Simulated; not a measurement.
# Mo(NH)2Cl2 (Cl2H2MoN2): inputs that go wrong

2 inputs were typed for Mo(NH)2Cl2 (Cl2H2MoN2). Each is run as it stands; the log then has to tell whether the result can be used.

Method: the settings change from run to run; program: unnamed code, Gaussian basis.

2 further runs of the same task are left out: 2 set aside as unsound or not needed.

**1. The molecule**

An earlier PBE-D4/def2-SVP relaxation fixed the geometry. Mo takes a core potential in def2 sets; no spin-orbit term is included.

7 atoms, charge 0, spin multiplicity 1.

Atoms are counted from 1 here; the program's logs count them from 0.

Bond lengths: Mo1–N2 1.732 Å, Mo1–N4 1.732 Å, Mo1–Cl6 2.294 Å, Mo1–Cl7 2.294 Å, N2–H3 1.028 Å, N4–H5 1.028 Å. Angles: N2–Mo1–N4 108.9°, N2–Mo1–Cl6 107.7°, N2–Mo1–Cl7 107.7°, N4–Mo1–Cl6 107.8°, N4–Mo1–Cl7 107.7°, Cl6–Mo1–Cl7 116.8°, Mo1–N2–H3 153.7°, Mo1–N4–H5 153.5°.

**2. Try 1**

File in.yaml:

```yaml
crystal:
  periodic: [false, false, false]
  atoms:
    - {symbol: Mo, position_ang: [-0.402936, 0.004288, -0.280206]}
    - {symbol: N, position_ang: [-0.379869, -0.019203, 1.451584]}
    - {symbol: H, position_ang: [0.087895, -0.032260, 2.366661]}
    - {symbol: N, position_ang: [1.227897, 0.011379, -0.864409]}
    - {symbol: H, position_ang: [2.248445, 0.008487, -0.742289]}
    - {symbol: h, position_ang: [-1.390747, 1.967561, -0.938989]}
    - {symbol: Cl, position_ang: [-1.390676, -1.940242, -0.992353]}
basis:
  gaussian: {orbitals: def2-mTZVPP}
hamiltonian: {xc: {name: r2SCANh}}
scf: {omitted_lower_state_checks: [starts]}
output: {forces: true}
```

Launch:

```console
$ dft run in.yaml --threads 4 --pin off --events-out ev --progress --plain --max-ram 3916MiB
```

The program printed:

```text
Error: YAML parse error: error: line 9 column 16: `h` is not an element symbol (H … Og, case-exact)
  --> <input>:9:16
   |
 7 |     - {symbol: N, position_ang: [1.227897, 0.011379, -0.864409]}
 8 |     - {symbol: H, position_ang: [2.248445, 0.008487, -0.742289]}
 9 |     - {symbol: h, position_ang: [-1.390747, 1.967561, -0.938989]}
   |                ^ `h` is not an element symbol (H … Og, case-exact)
10 |     - {symbol: Cl, position_ang: [-1.390676, -1.940242, -0.992353]}
11 | basis:
   |
```

Run time: 0.05 s. Hardware: 4 threads of Intel Xeon Platinum 8259CL at 2.50GHz, shared host.

What is wrong: Refused before any calculation. An element symbol is wrong. To mend it, correct the symbol.

**3. Try 2**

File in.yaml:

```yaml
crystal:
  periodic: [false, false, false]
  atoms:
    - {symbol: Mo, position_ang: [-0.402936, 0.004288, -0.280206]}
    - {symbol: N, position_ang: [-0.379869, -0.019203, 1.451584]}
    - {symbol: H, position_ang: [0.087895, -0.032260, 2.366661]}
    - {symbol: N, position_ang: [1.227897, 0.011379, -0.864409]}
    - {symbol: H, position_ang: [2.248445, 0.008487, -0.742289]}
    - {symbol: Cl, position_ang: [-1.390747, 1.967561, -0.938989]}
    - {symbol: Cl, position_ang: [-1.390676, -1.940242, -0.992353]}
basis:
  gaussian: {orbitals: def2-SVP, final_grid: {core_spheres: 5, valence_spheres: 4, degree: 11}}
magnetization: {spin_polarized: true, initial_magnetization: 2}
hamiltonian: {xc: {name: wB97M-V}, dispersion: rvv10}
scf: {omitted_lower_state_checks: [starts]}
output: {forces: true}
```

Launched as before.

The program printed:

```text
Error: invalid value for `hamiltonian.dispersion`: this functional's text states its nonlocal part
```

Wall time 0.05 s (4 threads of Intel Xeon Platinum 8259CL at 2.50GHz, shared host).

What is wrong: The program refused the input. The dispersion term doesn't go with the functional. It also asks for charge 0 and multiplicity 3, another species or state than the molecule above. To mend it, leave the dispersion key out, since this functional holds its own nonlocal correlation, and set charge and spin to those of the species named.

**4. Summary**

```csv
try,level,ended,cause,time
1,r2SCANh/def2-mTZVPP,refused,an element symbol is wrong,0.05 s
2,wB97M-V/def2-SVP,refused,the dispersion term doesn't go with the functional,0.05 s
```

2 refused. A refusal costs next to no computing time.
